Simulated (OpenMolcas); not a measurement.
# A workflow on O

We compute a series of 9 runs (ROHF/def2-TZVPP, CASSCF(6,4)/def2-TZVPP, CASPT2(6,4)/def2-TZVPP, CASPT2[IPEA 0](6,4)/def2-TZVPP, SC-NEVPT2(6,4)/def2-TZVPP, PC-NEVPT2(6,4)/def2-TZVPP, MC-PDFT[tPBE](6,4)/def2-TZVPP, MC-PDFT[ftPBE](6,4)/def2-TZVPP, and more) of O. 

The calculation is run with OpenMolcas 26.06.

52 further runs of the same task are left out: 52 set aside as unsound or not needed.

## 1. The energy at ROHF/def2-TZVPP (run 1)

File coord.xyz:

```xyz
1

O      0.000000     0.000000     0.000000
```

File step1.input:

```
* O Hartree-Fock

&GATEWAY
  BASLIB = $CurrDir
  COORD = coord.xyz
  BASIS = def2-TZVPP
  GROUP = NoSym

&SEWARD

&SCF
  UHF
  SPIN = 3
  PRORBITALS = 1 1

&RASSCF
  FILEORB = $Project.UnaOrb
  SPIN = 3
  NACTEL = 2 0 0
  INACTIVE = 3
  RAS2 = 2
  OUTORBITALS = Canonical
  ORBLISTING = Few
```

The basis set def2-TZVPP is read from a file made from the Basis Set Exchange's data (not shown).

Launch:

```console
$ export MOLCAS_MEM=1860
$ pymolcas step1.input > step1.log
```

The log of the run:

```text
--- Start Module: gateway ---

                                              &GATEWAY

                       available to each process: 1.9 GB of memory, 1 thread

 Basis Set     1 Label: O.DEF2-TZVPP
 Basis set is read from library:.
 basistype.tbl is not found

++    Symmetry information:
      ---------------------

                    Character Table for C1

                             E
                    a        1  x, y, xy, Rz, z, xz, Ry, yz, Rx, I
--

++    Basis set information:
      ----------------------

      Basis set label: O.DEF2-TZVPP.........

      Electronic valence basis set:
      ------------------
      Associated Effective Charge   8.000000 au
      Associated Actual Charge      8.000000 au
      Nuclear Model: Point charge

      Shell  nPrim  nBasis  Cartesian Spherical Contaminant
         s      11       5        X
         p       6       3        X
         d       2       2                 X
         f       1       1                 X
--

++    Molecular structure info:
      -------------------------

                    ************************************************
                    **** Cartesian Coordinates / bohr, angstrom ****
                    ************************************************

     Center  Label                x              y              z                     x              y              z
        1      O1               0.000000       0.000000       0.000000              0.000000       0.000000       0.000000
--

            Nuclear Potential Energy              0.00000000 au

--- Stop Module: gateway /rc=_RC_ALL_IS_WELL_ ---

--- Start Module: seward ---

                                              &SEWARD

                       available to each process: 1.9 GB of memory, 1 thread

               SEWARD will generate:
                  Multipole Moment integrals up to order  2
                  Kinetic Energy integrals
                  Nuclear Attraction integrals (point charge)
                  One-Electron Hamiltonian integrals
                  Velocity integrals
                  Orbital angular momentum around (  0.0000   0.0000   0.0000 )
                  Velocity quadrupole around (  0.0000   0.0000   0.0000 )
                  Two-Electron Repulsion integrals

                   Integrals are discarded if absolute value <: 1.00E-14
                   Integral cutoff threshold is set to       <: 1.00E-16

            Nuclear Potential Energy              0.00000000 au

      Basis set specifications :
      Symmetry species         a
      Basis functions           31

--- Stop Module: seward /rc=_RC_ALL_IS_WELL_ ---

--- Start Module: scf ---

                                                &SCF

                       available to each process: 1.9 GB of memory, 1 thread

++    Input section:
      --------------

      Header of the integral files:

      Cartesian coordinates in angstrom:
      -----------------------------------------------------
      No.  Label        X            Y            Z
      -----------------------------------------------------
       1   O1         0.00000000   0.00000000   0.00000000
      -----------------------------------------------------
      Nuclear repulsion energy =    0.00000000
--

++    Orbital specifications:
      -----------------------

      Symmetry species               1
                                     a
      Frozen orbitals                0
      Start temperature = 0.500
      End temperature   = 0.010
      Temperature Factor= 0.460
      Deleted orbitals               0
      Total number of orbitals      31
      Number of basis functions     31
--

      Molecular charge                           0.000

++    Optimization specifications:
      ----------------------------

      SCF Algorithm: Conventional USCF
      D(i)-D(i-1) density differences are used
      Number of density matrices in core                 5
      Maximum number of NDDO SCF iterations            400
      Maximum number of HF SCF iterations              400
      Threshold for SCF energy change             1.00E-09
      Threshold for density matrix                1.00E-04
      Threshold for Fock matrix                   1.50E-04
      Threshold for linear dependence             1.00E-09
      Threshold at which DIIS is turned on        1.50E-01
      Maximum depth in the DIIS procedure                5
      Maximum depth in the BFGS Hessian update          30
      Threshold at which QNR/C2DIIS is turned on  7.50E-02
      Threshold for Norm(delta) (QNR/C2DIIS)      1.00E-03
      All orbitals punched on: UHFORB
--

      Input vectors read from INPORB
      Orbital file label: *Guess orbitals

++ Convergence information
                               UHF SCF        iterations: Energy and convergence statistics

Iter     Tot. SCF        One-elec.       Two-elec.     Energy      Max Dij or  Max Fij      DNorm      TNorm      AccCon     Time
         Energy          Energy          Energy        Change      Delta Norm                                                in Sec.
   1   -74.261679902  -102.771554016    28.509874114   0.00E+00    8.29E-02*   5.20E+00*    2.63E+00   4.05E+01   None         0.
   2   -74.186507172  -101.716999279    27.530492107   7.52E-02*   9.57E-02*   7.95E-15     9.77E-01   3.99E+01   EDIIS        0.
   3   -74.587978741  -102.767115965    28.179137224  -4.01E-01*   3.64E-02*   2.98E-02*    4.35E-01   4.04E+01   EDIIS        0.
[... 10 lines of this table left out ...]
  14   -74.813987171  -103.230767624    28.416780454  -3.83E-03*   4.14E-02*   2.26E-02*    1.03E-01   4.07E+01   EDIIS        0.

[... 12 lines left out ...]
       Convergence after  21 Iterations
[... 3 lines left out ...]
 *                                             SCF/KS-DFT Program, Final results                                             *
 *                                                       Final Results                                                       *
[... 68 lines left out ...]
      Title: Natural orbitals
[... 26 lines left out ...]
      Dipole Moment (debye):
[... 30 lines left out ...]
      Nuclear repulsion energy =    0.00000000
[... 47 lines left out ...]
      RASSCF algorithm: Conventional
      Maximum number of macro iterations       200
      Maximum number of SX iterations          100
      Threshold for RASSCF energy            1.000E-08
      Threshold for max MO rotation          1.000E-01
      Threshold for max BLB element          1.000E-04
      Level shift parameter                  5.000E-01
      Make Quasi-Newton update
--

      The MO-coefficients are taken from the file:
      step1.UnaOrb
      Title:UHF natural orbitals

      Total molecular charge    0.00

      ************************************************************************************************************************
      *                                            Wave function control section                                             *
      ************************************************************************************************************************

                                         RASSCF iterations: Energy and convergence statistics
                                         ----------------------------------------------------

          iter iter root      energy       change     param      element    value   shift minimum  type update hh:mm:ss
 Nr of preliminary CI iterations:   1
        1   1   10    1   -74.80927940    0.00E+00  -4.17E-03    3   6 1  8.59E-03*  0.20   0.00    SX    NO    0:00:00
        2   1   10    1   -74.80935518   -7.58E-05* -8.17E-04    3   6 1  3.34E-03*  0.20   0.00    SX    NO    0:00:00
        3   1    9    1   -74.80936336   -8.17E-06*  4.13E-04    2   7 1  6.76E-04*  0.20   0.00    SX    NO    0:00:00
        4   1    8    1   -74.80936450   -1.15E-06*  1.52E-04    2   7 1  4.43E-04*  0.20   0.00    SX    NO    0:00:00
        5   1    7    1   -74.80936469   -1.86E-07*  1.04E-04    2   7 1  1.75E-04*  0.20   1.68    LS   YES    0:00:00
        6   1    7    1   -74.80936473   -3.67E-08*  2.75E-05    3   6 1 -8.60E-05   0.20   1.00    QN   YES    0:00:00
        7   1    5    1   -74.80936473   -4.38E-09  -6.70E-06    2   7 1  2.10E-05   0.20   0.95    QN   YES    0:00:00
      Convergence after  7 iterations
        8   1    5    1   -74.80936473   -3.91E-10  -6.70E-06    2   7 1  5.02E-06   0.20   0.95    QN   YES    0:00:00

      ************************************************************************************************************************
                                                      Wave function printout:
                       occupation of active orbitals, and spin coupling of open shells (u,d: Spin up or down)
      ************************************************************************************************************************

      Note: transformation to natural orbitals
      has been made, which may change the order of the CSFs.

      printout of CI-coefficients larger than  0.05 for root  1
      energy=     -74.809365
      conf/sym  11     Coeff  Weight
             1  uu   1.00000 1.00000

      Natural orbitals and occupation numbers for root  1
      sym 1:   1.000000   1.000000

      ************************************************************************************************************************
      *                                                    Final results                                                     *
      ************************************************************************************************************************

++    Final optimization conditions:
      ------------------------------

      Average CI energy                             -74.80936473
      RASSCF energy for state  1                    -74.80936473
      Super-CI energy                                -0.00000000
      RASSCF energy change                           -0.00000000
      Max change in MO coefficients              -9.411E-06
      Max non-diagonal density matrix element    -6.697E-06
      Maximum BLB matrix element                  5.022E-06
      (orbital pair   2,   7 in symmetry   1)
      Norm of electronic gradient            8.332E-06
--

      Final state energy(ies):
      ------------------------

::    RASSCF root number  1 Total energy:    -74.80936473

++    Molecular orbitals:
      -------------------

      All orbitals are eigenfunctions of the PT2 Fock matrix

      Molecular orbitals for symmetry species 1: a

      Orbital                 1         2         3         4         5
      Energy           -20.6681   -1.2438   -0.5658   -0.2657   -0.2657

     1 O1     1s         0.4357    0.1070    0.0000   -0.0000   -0.0000
[... 29 lines of this table left out ...]
    31 O1     4f3+       0.0000    0.0000    0.0002   -0.0001    0.0011
--

      Von Neumann Entropy (Root   1) =  1.00000

      Mulliken population analysis for root number:  1
      -----------------------------------------------

++    Molecular charges:
      ------------------

      Mulliken charges per centre and basis function type
      ---------------------------------------------------

                O1
      1s       4.0000
      2px      1.0677
      2pz      1.8237
      2py      1.1084
      3d2+     0.0000
      3d1+     0.0000
      3d0      0.0000
      3d1-     0.0000
      3d2-     0.0000
      4f3+     0.0000
      4f2+     0.0000
      4f1+     0.0000
      4f0      0.0000
      4f1-     0.0000
      4f2-     0.0000
      4f3-     0.0000
      Total    8.0000

      N-E     -0.0000

      Total electronic charge=    8.000000

      Total            charge=   -0.000000
--

      Expectation values of various properties for root number:  1
      -----------------------------------------------------------

++    Molecular properties:
      ---------------------

      Charge (e):
                      =   -0.0000
      Dipole Moment (debye):
      Origin of the operator (angstrom)=    0.0000    0.0000    0.0000
                   X=  2.0921E-11               Y= -4.6173E-12               Z= -4.2002E-12           Total=  2.1832E-11
      Quadrupole Moment (debye*angstrom):
      Origin of the operator (angstrom)=    0.0000    0.0000    0.0000
                  XX= -4.6720E+00              XY= -1.0576E-01              XZ= -2.9147E-01              YY= -4.7221E+00
                  YZ= -3.6867E-01              ZZ= -5.6043E+00
      In traceless form (debye*angstrom)
                  XX=  4.9127E-01              XY= -1.5865E-01              XZ= -4.3721E-01              YY=  4.1603E-01
                  YZ= -5.5301E-01              ZZ= -9.0730E-01
--

      Mulliken spin population analysis for root number:  1
      ---------------------------------------------------

++    Molecular charges:
      ------------------

      Mulliken spin population per centre and basis function type
      ---------------------------------------------------

                O1
      1s       0.0000
      2px      0.9322
      2pz      0.1762
      2py      0.8915
      3d2+     0.0000
      3d1+     0.0000
      3d0      0.0000
      3d1-     0.0000
      3d2-     0.0000
      4f3+     0.0000
      4f2+     0.0000
      4f1+     0.0000
      4f0      0.0000
      4f1-     0.0000
      4f2-     0.0000
      4f3-     0.0000
      Total    2.0000

      Total electronic spin=    2.000000
--

      Canonical orbitals are written to the RASORB file
      Natural orbitals for root   1 are written to the RASORB.1 file
      Spin density orbitals for root   1 are written to the SPDORB.1 file

--- Stop Module: rasscf /rc=_RC_ALL_IS_WELL_ ---

.##################.
.# Happy landing! #.
.##################.

    Timing: Wall=2.19 User=1.65 System=0.43
```

It took 2.4 s on 1 thread of Arm Neoverse V2, shared host; peak memory 0.37 GiB.

## 2. The O atom: the energy at CASSCF(6,4)/def2-TZVPP (run 2)

coord.xyz is that of step 1.

File step2.input:

```
&GATEWAY
  BASLIB = $CurrDir
  COORD = coord.xyz
  BASIS = def2-TZVPP
  GROUP = NoSym

&SEWARD

&RASSCF
  FILEORB = $CurrDir/step1.RasOrb
  SPIN = 3
  NACTEL = 6 0 0
  INACTIVE = 1
  RAS2 = 4
  ORBLISTING = Few
  ORBAPPEAR = Compact
```

The basis set def2-TZVPP is read from a file made from the Basis Set Exchange's data (not shown).

Run the same way, it converges to -74.80936 Eh (log not shown).

Runs 3 to 8 aren't shown in full; the table further down has their settings and results.

## 3. The O atom: a single-point energy at MRCI(6,4)/def2-TZVPP (run 9)

coord.xyz is that of step 2.

File step9.inp:

```
&GATEWAY
BASLIB=$CurrDir
COORD=coord.xyz
BASIS=def2-TZVPP
GROUP=NoSym
&SEWARD
&RASSCF
FILEORB=$CurrDir/step2.RasOrb
SPIN=3
NACTEL=6 0 0
INACTIVE=1
RAS2=4
ORBLISTING=Few
ORBAPPEAR=Compact
&MOTRA
LUMORB
FROZEN=1
&GUGA
ELECTRONS=6
SPIN=3
INACTIVE=0
ACTIVE=4
CIALL=1
&MRCI
SDCI
```

The basis set def2-TZVPP is read from a file made from the Basis Set Exchange's data (not shown).

Run the same way, it converges to -74.97158 Eh (log not shown).

## 4. All runs side by side

| run | level | active rule | inactive | energy (Eh) | dipole moment (D) of the reference | wall time |
| --- | --- | --- | --- | --- | --- | --- |
| 1 | ROHF/def2-TZVPP | – | – | -74.809365 | 0.00 | 2.4 s |
| 2 | CASSCF(6,4)/def2-TZVPP | full valence | 1 | -74.809365 | 0.00 | 1.6 s |
| 3 | CASPT2(6,4)/def2-TZVPP | full valence | 1 | -74.961945 | 0.00 | 1.6 s |
| 4 | CASPT2[IPEA 0](6,4)/def2-TZVPP | full valence | 1 | -74.967023 | 0.00 | 1.6 s |
| 5 | SC-NEVPT2(6,4)/def2-TZVPP | full valence | 1 | -74.946656 | 0.00 | 1.6 s |
| 6 | PC-NEVPT2(6,4)/def2-TZVPP | full valence | 1 | -74.946934 | 0.00 | 1.6 s |
| 7 | MC-PDFT[tPBE](6,4)/def2-TZVPP | full valence | 1 | -74.994444 | 0.00 | 1.7 s |
| 8 | MC-PDFT[ftPBE](6,4)/def2-TZVPP | full valence | 1 | -75.018546 | 0.00 | 1.7 s |
| 9 | MRCI(6,4)/def2-TZVPP | full valence | 1 | -74.971581 | 0.00 | 1.8 s |

## 5. Results

```
                                     quantity         value
                  O atom, run 9: total energy  -74.97158 Eh
O atom, run 9: dipole moment (CASSCF density)        0.00 D
```

Below the ROHF energy at the same shape and in the same basis (def2-TZVPP): CASSCF(6,4) +0.0 mEh; CASPT2(6,4) -152.6 mEh; CASPT2[IPEA 0](6,4) -157.7 mEh; SC-NEVPT2(6,4) -137.3 mEh; PC-NEVPT2(6,4) -137.6 mEh; MRCI(6,4) -162.2 mEh. Active-space methods hold only the correlation inside their space unless a perturbation or CI step follows. All runs together took 16 s, the longest 2.4 s.
